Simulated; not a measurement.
# CH5MoNOS: vertical energies of changing the electron count in Python

What does it cost to change the electron count of CH5MoNOS? The task is vertical energies of changing the electron count, for CH5MoNOS.

Program: an electronic-structure code, driven from Python. Level of theory: PBE0/def2-SVP. These are calculated values, not measurements.

## Step 1: The system

Bond lengths: C1–Mo2 2.147 Å, Mo2–N3 1.890 Å, Mo2–O4 1.643 Å, Mo2–S5 2.142 Å, C1–H6 1.100 Å, C1–H7 1.099 Å, C1–H8 1.098 Å, N3–H9 1.024 Å, N3–H10 1.024 Å. Angles (14 of 15 angles, heavy atoms first): C1–Mo2–N3 104.5°, C1–Mo2–O4 101.1°, C1–Mo2–S5 101.0°, N3–Mo2–O4 118.4°, N3–Mo2–S5 111.5°, O4–Mo2–S5 117.1°, Mo2–C1–H6 112.1°, Mo2–C1–H7 112.1°, Mo2–C1–H8 111.5°, Mo2–N3–H9 125.6°, Mo2–N3–H10 126.9°, H6–C1–H7 107.6°, H6–C1–H8 106.8°, H7–C1–H8 106.5°.

The script holds or builds the structure itself.

## Step 2: The code

Contents of ch5monos.py:

```python
"""Vertical ionisation energy of CH5MoNOS."""

import dft as az


def energy_of(molecule, charge=0, unpaired=0):
    calc = (
        molecule.calculation()
        .basis(gaussian="def2-SVP")
        .functional("pbe0")
    )
    if charge:
        calc = calc.charge(charge)
    if unpaired:
        calc = calc.spin("collinear", total=unpaired)
    return calc.run(threads=1, pin="off").report["free_energy_ev"]

GEOMETRY = """
C    -1.33451   -0.67293   -0.15128
Mo    0.42075    0.48223   -0.59147
N     1.54798    0.21566    0.90143
O     0.86979   -0.15994   -2.03501
S    -0.39141    2.46432   -0.61643
H    -1.80633   -0.36369    0.79318
H    -1.11435   -1.74673   -0.07610
H    -2.09467   -0.56476   -0.93607
H     1.61991    0.83694    1.71226
H     2.28284   -0.49111    0.99948
"""

geometry = az.Crystal.molecule()
for line in GEOMETRY.strip().splitlines():
    symbol, *xyz = line.split()
    geometry = geometry.atom(symbol, [float(v) for v in xyz])

# delta-SCF style differences, no relaxation
parent = energy_of(geometry, 0, 0)
cation = energy_of(geometry, 1, 1)
print(f"E(N)   = {parent:.5f} eV")
print(f"E(N-1) = {cation:.5f} eV  (1 unpaired)")
print(f"vertical ionisation energy {cation - parent:.3f} eV")
```

## Step 3: The calls as engine input

The package turns the script's settings into the engine's input (first run):

```yaml
crystal:
  periodic: [false, false, false]
  atoms:
    - { symbol: C, position_ang: [-1.33451, -0.67293, -0.15128] }
    - { symbol: Mo, position_ang: [0.42075, 0.48223, -0.59147] }
    - { symbol: "N", position_ang: [1.54798, 0.21566, 0.90143] }
    - { symbol: O, position_ang: [0.86979, -0.15994, -2.03501] }
    - { symbol: S, position_ang: [-0.39141, 2.46432, -0.61643] }
    - { symbol: H, position_ang: [-1.80633, -0.36369, 0.79318] }
    - { symbol: H, position_ang: [-1.11435, -1.74673, -0.0761] }
    - { symbol: H, position_ang: [-2.09467, -0.56476, -0.93607] }
    - { symbol: H, position_ang: [1.61991, 0.83694, 1.71226] }
    - { symbol: H, position_ang: [2.28284, -0.49111, 0.99948] }
basis:
  gaussian:
    orbitals: def2-SVP
hamiltonian:
  xc: pbe0
```

## Step 4: Running it

The run is started by

```bash
> python ch5monos.py
```

The log of the run:

```text
E(N)   = -17333.31389 eV
E(N-1) = -17324.02563 eV  (1 unpaired)
vertical ionisation energy 9.288 eV
```

Run time: 34 s. Hardware: 1 thread of Arm Neoverse V1, shared host; peak memory 0.43 GiB.

## Step 5: What changed from run to run

The engine's inputs for the other runs:

Run 2, against run 1:

```diff
@@ -18,0 +19,4 @@
+magnetization:
+  spin_polarized: true
+  initial_magnetization: 1.0
+total_charge: 1.0
```

## Step 6: Run by run

The 2 runs, in the order started:

```csv
run,system,unpaired or total moment,energy (eV),<S²>,SCF cycles,CPU time (s)
1,CH5MoNOS,not set,-17333.3139,0.00,20,5.3
2,"CH5MoNOS, charge +1",1,-17324.0256,0.76,62,28
```

Totals carry meaning only in balanced differences at one level of theory.

## Step 7: Summary of results

| quantity | value |
| --- | --- |
| vertical ionisation energy | 9.288 eV |
| runs compared | 2 |

**Reading.** The ionisation energy is a difference of two total energies at the neutral geometry. At this unrelaxed geometry removing an electron costs 9.29 eV. The geometry is a force-field or estimated start, not a minimum of this method, and the basis set is short of its limit. All parts are taken at fixed geometry, without zero-point energy. At an unrelaxed start these energies can be a whole eV from those at the minimum, and a small affinity can change sign. def2 sets replace the cores of elements past krypton by effective core potentials.
